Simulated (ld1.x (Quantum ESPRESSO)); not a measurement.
**La: two inputs for a PAW potential**

Aim: run the settings below and read what the generator makes of them, then set beside them a closely related input and test what it gives.

The numbers are computed with ld1.x (Quantum ESPRESSO) 7.5 (PBE, scalar-relativistic, spin-unpolarised reference atom).

3 further runs of the same task are left out: 3 that didn't finish.

## Step 1: The design

The settings as typed:

| Quantity | Value |
| --- | --- |
| element | lanthanum (La, Z = 57) |
| type | PAW |
| frozen core | [Kr] 4d10 |
| valence charge | 11 |
| reference configuration | 4f0 5s2 5p6 5d1 6s2 6p0 |
| partial waves | 5s (bound): rcut 1.80, rcutus 1.96 bohr; 6s (bound): rcut 1.80, rcutus 1.96 bohr; 5p (bound): rcut 2.48, rcutus 2.76 bohr; 6p (bound, empty): rcut 2.48, rcutus 2.76 bohr; 5d (bound): rcut 2.20, rcutus 2.80 bohr; 5d channel at 0.1 Ry: rcut 2.20, rcutus 2.80 bohr; 4f (bound, empty): rcut 1.42, rcutus 1.58 bohr; 4f channel at 0.1 Ry: rcut 1.42, rcutus 1.58 bohr |
| local potential | all-electron potential smoothed inside 2.40 bohr (lloc = -1) |
| core correction | Bessel-smoothed model core, default radius (core density twice the valence density) |
| augmentation charge | PSQ, inside the norm-conserving radii |

The nodes and maxima of the atom's own shells, from an earlier all-electron run, set the scale for the radii.

All-electron outer shells of the reference configuration (PBE, scalar-relativistic, ld1.x):

```csv
shell,level (eV),outermost node (bohr),outermost maximum (bohr)
4p,-200.00,0.34,0.63
4d,-103.85,0.32,0.68
5s,-38.92,0.77,1.41
5p,-22.40,0.83,1.58
4f,-4.35,–,0.75
6s,-3.68,1.86,3.84
5d,-3.09,0.95,2.21
6p,-1.35,2.21,4.93
```

## Step 2: Running these settings

La.in reads:

```
 &input
   title='La', zed=57., rel=1, dft='PBE', iswitch=3,
   config='[Xe] 4f0 5d1 6s2 6p0',
   nld=4, rlderiv=3.05, eminld=-5.0, emaxld=5.0, deld=0.02
 /
 &inputp
   pseudotype=3, lpaw=.true., tm=.true., lloc=-1, rcloc=2.40,
   nlcc=.true., new_core_ps=.true.,
   which_augfun='PSQ', rmatch_augfun_nc=.true.,
   file_pseudopw='La.UPF', file_wfcaegen='ae.wfc', file_wfcncgen='nc.wfc', file_beta='beta', file_chi='chi', file_wfcusgen='us.wfc'
 /
8
5S  1  0   2.00   0.00  1.80  1.96  0.0
6S  2  0   2.00   0.00  1.80  1.96  0.0
5P  2  1   6.00   0.00  2.48  2.76  0.0
6P  3  1   0.00   0.00  2.48  2.76  0.0
5D  3  2   1.00   0.00  2.20  2.80  0.0
5D  3  2   0.00   0.10  2.20  2.80  0.0
4F  4  3   0.00   0.00  1.42  1.58  0.0
4F  4  3   0.00   0.10  1.42  1.58  0.0
 &test
   configts(1)='4f0 5s2 5p6 5d1 6s2 6p0'
 /
```

The run is started by

```console
ld1.x < La.in > La.out
```

What the program wrote to La.out (without the banner and most projector matrices):

```text
[... the first 56 lines are left out ...]

     ------------------------ End of All-electron run ------------------------

     --------------------- Generating PAW atomic setup --------------------

      Generating local potential from pseudized AE potential:
      Matching radius rcloc =   2.4000

      Local pseudo, rcloc= 2.416 Estimated cut-off energy=     4.30 Ry

      Computing core charge for nlcc:

       r > 1.14 : true rho core
      Core charge pseudized with two Bessel functions
      Integrated core pseudo-charge :  21.01
      Wfc-us  5S rcutus= 1.978  Estimated cut-off energy=    13.20 Ry
      Wfc-us  6S rcutus= 1.978  Estimated cut-off energy=    22.65 Ry
      Wfc-us  5P rcutus= 2.737  Estimated cut-off energy=    11.37 Ry
      Wfc-us  6P rcutus= 2.737  Estimated cut-off energy=    20.76 Ry
      Wfc-us  5D rcutus= 2.807  Estimated cut-off energy=    14.43 Ry
      Wfc-us  5D rcutus= 2.807  Estimated cut-off energy=    15.45 Ry
      Wfc-us  4F rcutus= 1.579  Estimated cut-off energy=    63.26 Ry
      Wfc-us  4F rcutus= 1.579  Estimated cut-off energy=    67.23 Ry

     Required augmentation: PSQ   radius:    2.800000
      Problem with multipole  1  0:  6  2 l3=  2     -0.0000122

     Q pseudized with Bessel functions
     Expected ecutrho=     312.8477 due to l1=  3   l2=  3

 %%%%%%%%%%%%%%%%%%%%%%%%%%%%%%%%%%%%%%%%%%%%%%%%%%%%%%%%%%%%%%%%%%%%%%%%%%%%%%
     Error in routine new_paw_hamiltonian (1):
     negative rho
 %%%%%%%%%%%%%%%%%%%%%%%%%%%%%%%%%%%%%%%%%%%%%%%%%%%%%%%%%%%%%%%%%%%%%%%%%%%%%%

     stopping ...
```

Wall time 0.19 s (1 thread, shared host).

## Step 3: What went wrong

The generator stops with "new_paw_hamiltonian: negative rho". The reason: the spherical valence density built from the smooth waves and the augmentation charge turned negative at some radius.

The second input is set otherwise in this: all radii scaled by 1.22 (s 2.42, p 3.38, d 3.42, f 1.92 bohr); local potential all-electron potential smoothed inside 2.94 bohr (lloc = -1).

## Step 4: The neighbouring input

La.in reads:

```
 &input
   title='La', zed=57., rel=1, dft='PBE', iswitch=3,
   config='[Xe] 4f0 5d1 6s2 6p0',
   nld=4, rlderiv=3.70, eminld=-5.0, emaxld=5.0, deld=0.02
 /
 &inputp
   pseudotype=3, lpaw=.true., tm=.true., lloc=-1, rcloc=2.94,
   nlcc=.true., new_core_ps=.true.,
   which_augfun='PSQ', rmatch_augfun_nc=.true.,
   file_pseudopw='La.UPF', file_wfcaegen='ae.wfc', file_wfcncgen='nc.wfc', file_beta='beta', file_chi='chi', file_wfcusgen='us.wfc'
 /
8
5S  1  0   2.00   0.00  2.22  2.42  0.0
6S  2  0   2.00   0.00  2.22  2.42  0.0
5P  2  1   6.00   0.00  3.04  3.38  0.0
6P  3  1   0.00   0.00  3.04  3.38  0.0
5D  3  2   1.00   0.00  2.70  3.42  0.0
5D  3  2   0.00   0.10  2.70  3.42  0.0
4F  4  3   0.00   0.00  1.74  1.92  0.0
4F  4  3   0.00   0.10  1.74  1.92  0.0
 &test
   configts(1)='4f0 5s2 5p6 5d1 6s2 6p0'
 /
```

The run is started by

```console
ld1.x < La.in > La.out
```

What the program wrote to La.out (without the banner and most projector matrices):

```text
     Program LD1 v.7.5
     --------------------------- All-electron run ----------------------------

     La
     scalar relativistic calculation

     atomic number is 57.00
     dft =PBE   lsd =0 sic =0 latt =0  beta=0.20 tr2=1.0E-14
     Exchange-correlation= PBE
                           (   1   4   3   4   0   0   0)
     mesh =1253 r(mesh) = 100.17801 a.u. xmin = -7.00 dx = 0.01250
     1 Ry =  13.60569312 eV, c = 137.03599908

     n l     nl                  e(Ry)          e(Ha)          e(eV)
     1 0     1S 1( 2.00)     -2848.2624     -1424.1312    -38752.5841
     2 0     2S 1( 2.00)      -453.4136      -226.7068     -6169.0067
     2 1     2P 1( 6.00)      -406.3601      -203.1801     -5528.8112
     3 0     3S 1( 2.00)       -96.9800       -48.4900     -1319.4804
     3 1     3P 1( 6.00)       -81.9569       -40.9784     -1115.0800
     4 0     4S 1( 2.00)       -19.5843        -9.7922      -266.4581
     4 1     4P 1( 6.00)       -14.6996        -7.3498      -199.9978
     3 2     3D 1(10.00)       -60.3798       -30.1899      -821.5086
     5 0     5S 1( 2.00)        -2.8608        -1.4304       -38.9238
     5 1     5P 1( 6.00)        -1.6464        -0.8232       -22.4001
     4 2     4D 1(10.00)        -7.6327        -3.8164      -103.8486
     4 3     4F 1( 0.00)        -0.3194        -0.1597        -4.3451
     5 2     5D 1( 1.00)        -0.2271        -0.1136        -3.0902
     6 0     6S 1( 2.00)        -0.2704        -0.1352        -3.6794
     6 1     6P 1( 0.00)        -0.0994        -0.0497        -1.3518

     final scf error:  7.1E-15 reached in  24 iterations

     Etot =  -16986.577802 Ry,   -8493.288901 Ha, -231114.164786 eV

     Ekin =   17968.644727 Ry,    8984.322364 Ha,  244475.865997 eV
     Encl =  -41108.807198 Ry,  -20554.403599 Ha, -559313.815392 eV
     Eh   =    6559.768131 Ry,    3279.884065 Ha,   89250.192146 eV
     Exc  =    -406.183462 Ry,    -203.091731 Ha,   -5526.407536 eV

     normalization and overlap integrals

     s(1S/1S) =  1.000000  <r> =   0.0251  <r2> =    0.0009  r(max) =   0.0161
     s(2S/2S) =  1.000000  <r> =   0.1074  <r2> =    0.0136  r(max) =   0.0914
     s(2P/2P) =  1.000000  <r> =   0.0942  <r2> =    0.0108  r(max) =   0.0729
     s(3S/3S) =  1.000000  <r> =   0.2852  <r2> =    0.0929  r(max) =   0.2610
     s(3P/3P) =  1.000000  <r> =   0.2832  <r2> =    0.0930  r(max) =   0.2546
     s(4S/4S) =  1.000000  <r> =   0.6542  <r2> =    0.4827  r(max) =   0.6108
     s(4P/4P) =  1.000000  <r> =   0.6931  <r2> =    0.5459  r(max) =   0.6341
     s(3D/3D) =  1.000000  <r> =   0.2600  <r2> =    0.0797  r(max) =   0.2111
     s(5S/5S) =  1.000000  <r> =   1.5570  <r2> =    2.7222  r(max) =   1.4112
     s(5P/5P) =  1.000000  <r> =   1.8039  <r2> =    3.6867  r(max) =   1.5792
     s(4D/4D) =  1.000000  <r> =   0.7675  <r2> =    0.6831  r(max) =   0.6750
     s(4F/4F) =  1.000000  <r> =   1.1808  <r2> =    1.8762  r(max) =   0.7460
     s(5D/5D) =  1.000000  <r> =   3.0007  <r2> =   10.8668  r(max) =   2.2132
     s(6S/6S) =  1.000000  <r> =   4.4227  <r2> =   22.1303  r(max) =   3.8361
     s(6P/6P) =  1.000000  <r> =   5.9851  <r2> =   41.0268  r(max) =   4.9256

     ------------------------ End of All-electron run ------------------------

     --------------------- Generating PAW atomic setup --------------------

      Generating local potential from pseudized AE potential:
      Matching radius rcloc =   2.9400

      Local pseudo, rcloc= 2.950 Estimated cut-off energy=     2.86 Ry

      Computing core charge for nlcc:

       r > 1.14 : true rho core
      Core charge pseudized with two Bessel functions
      Integrated core pseudo-charge :  21.01
      Wfc-us  5S rcutus= 2.416  Estimated cut-off energy=     9.42 Ry
      Wfc-us  6S rcutus= 2.416  Estimated cut-off energy=    18.79 Ry
      Wfc-us  5P rcutus= 3.343  Estimated cut-off energy=     7.89 Ry
      Wfc-us  6P rcutus= 3.343  Estimated cut-off energy=    14.78 Ry
      Wfc-us  5D rcutus= 3.428  Estimated cut-off energy=     9.83 Ry
      Wfc-us  5D rcutus= 3.428  Estimated cut-off energy=    12.03 Ry
      Wfc-us  4F rcutus= 1.929  Estimated cut-off energy=    42.82 Ry
      Wfc-us  4F rcutus= 1.929  Estimated cut-off energy=    53.36 Ry

     Required augmentation: PSQ   radius:    3.420000

     Q pseudized with Bessel functions
     Expected ecutrho=     201.8367 due to l1=  3   l2=  3

     Estimated PAW energy = -457.874084 Ryd

     The PAW screened D coefficients
     2.73182     1.28516     0.00000     0.00000     0.00000     0.00000
     0.00000     0.00000
     1.28516     0.49841     0.00000     0.00000     0.00000     0.00000
     0.00000     0.00000
     0.00000     0.00000    -0.85121     0.43854     0.00000     0.00000
     0.00000     0.00000
     0.00000     0.00000     0.43854     0.20670     0.00000     0.00000
     0.00000     0.00000
     0.00000     0.00000     0.00000     0.00000    -0.09795    -0.05290
     0.00000     0.00000
     0.00000     0.00000     0.00000     0.00000    -0.05290    -0.02579
     0.00000     0.00000
     0.00000     0.00000     0.00000     0.00000     0.00000     0.00000
    -1.82419    -0.90737
     0.00000     0.00000     0.00000     0.00000     0.00000     0.00000
    -0.90737    -0.45894

     The PAW descreened D coefficients (US)
    -0.86620    -0.53814     0.00000     0.00000     0.00000     0.00000
     0.00000     0.00000
    -0.53814    -0.37893     0.00000     0.00000     0.00000     0.00000
     0.00000     0.00000
     0.00000     0.00000     1.13383    -0.41445     0.00000     0.00000
     0.00000     0.00000
     0.00000     0.00000    -0.41445    -1.55344     0.00000     0.00000
     0.00000     0.00000
     0.00000     0.00000     0.00000     0.00000     0.33387     0.28118
     0.00000     0.00000
     0.00000     0.00000     0.00000     0.00000     0.28118     0.22376
     0.00000     0.00000
     0.00000     0.00000     0.00000     0.00000     0.00000     0.00000
     1.82963     1.21112
     0.00000     0.00000     0.00000     0.00000     0.00000     0.00000
     1.21112     0.76700

     ------------------- End of pseudopotential generation -------------------

     [... the all-electron block is printed once more ...]


     Computing logarithmic derivative in   3.71812
     Computing logarithmic derivative in   3.71812
     Computing the partial wave expansion
     R is outside the sphere for l=    0 j= 0.00
     R is outside the sphere for l=    0 j= 0.00
     R is outside the sphere for l=    1 j= 0.00
     R is outside the sphere for l=    1 j= 0.00
     R is outside the sphere for l=    2 j= 0.00
     R is outside the sphere for l=    2 j= 0.00
     R is outside the sphere for l=    3 j= 0.00
     R is outside the sphere for l=    3 j= 0.00

     ---------------------- Testing the pseudopotential ----------------------

     La
     scalar relativistic calculation

     atomic number is 57.00   valence charge is 11.00
     dft = SLA  PW   PBX  PBC   lsd =0 sic =0 latt =0  beta=0.20 tr2=1.0E-14
     mesh =1253 r(mesh) = 100.17801 xmin = -7.00 dx = 0.01250

     n l     nl             e AE (Ry)        e PS (Ry)    De AE-PS (Ry)
     4 3     4F   1( 0.00)       -0.31936       -0.31930       -0.00006
     1 0     5S   1( 2.00)       -2.86085       -2.86082       -0.00003
     2 1     5P   1( 6.00)       -1.64638       -1.64636       -0.00002
     3 2     5D   1( 1.00)       -0.22713       -0.22711       -0.00001
     2 0     6S   1( 2.00)       -0.27043       -0.27042       -0.00000
     3 1     6P   1( 0.00)       -0.09935       -0.09935       -0.00001

     eps = 1.6E-16  iter =  6

     Etot =  -16986.577802 Ry,   -8493.288901 Ha, -231114.164786 eV
     Etotps =  -457.874083 Ry,    -228.937042 Ha,   -6229.694263 eV

     Ekin =     107.413987 Ry,      53.706993 Ha,    1461.441739 eV
     Encl =    -208.352021 Ry,    -104.176010 Ha,   -2834.773654 eV
     Ehrt =      49.247631 Ry,      24.623816 Ha,     670.048158 eV
     Ecxc =    -406.183680 Ry,    -203.091840 Ha,   -5526.410506 eV
     (Ecc =     -57.163007 Ry,     -28.581504 Ha,    -777.742333 eV)

     ---------------------- End of pseudopotential test ----------------------
```

It took 2.7 s on 1 thread, shared host. (Generation and the later configuration tests together.)

All-electron and pseudo partial waves u(r) = r·R(r), from the program's wave files:

```
r (bohr)    6s AE    6s PS    6p AE    6p PS
   0.171  -0.0875  -0.1605   0.0678   0.0264
   0.342   0.0305  -0.3024  -0.0173   0.1010
   0.513   0.1624  -0.4101  -0.1148   0.2111
   0.684   0.0654  -0.4737  -0.0731   0.3381
   0.855  -0.0975  -0.4896   0.0271   0.4608
   1.026  -0.2151  -0.4609   0.1185   0.5590
   1.197  -0.2593  -0.3960   0.1756   0.6174
   1.368  -0.2397  -0.3058   0.1961   0.6273
   1.539  -0.1762  -0.2019   0.1859   0.5882
   1.710  -0.0878  -0.0939   0.1535   0.5065
   1.881   0.0105   0.0113   0.1068   0.3948
   2.052   0.1082   0.1096   0.0523   0.2677
   2.223   0.1990   0.1994  -0.0054   0.1400
   2.394   0.2794   0.2794  -0.0630   0.0235
   2.565   0.3482   0.3482  -0.1183  -0.0748
   2.736   0.4051   0.4051  -0.1700  -0.1529
   2.907   0.4506   0.4506  -0.2175  -0.2130
   3.078   0.4859   0.4859  -0.2604  -0.2599
   3.249   0.5120   0.5120  -0.2987  -0.2987
   3.420   0.5299   0.5299  -0.3325  -0.3325
   3.591   0.5407   0.5407  -0.3618  -0.3618
   3.762   0.5453   0.5453  -0.3868  -0.3868
   3.933   0.5446   0.5446  -0.4076  -0.4076
   4.104   0.5392   0.5392  -0.4245  -0.4245
   4.275   0.5300   0.5300  -0.4377  -0.4377
   4.446   0.5175   0.5175  -0.4475  -0.4475
```

[end of part 1 of 2]
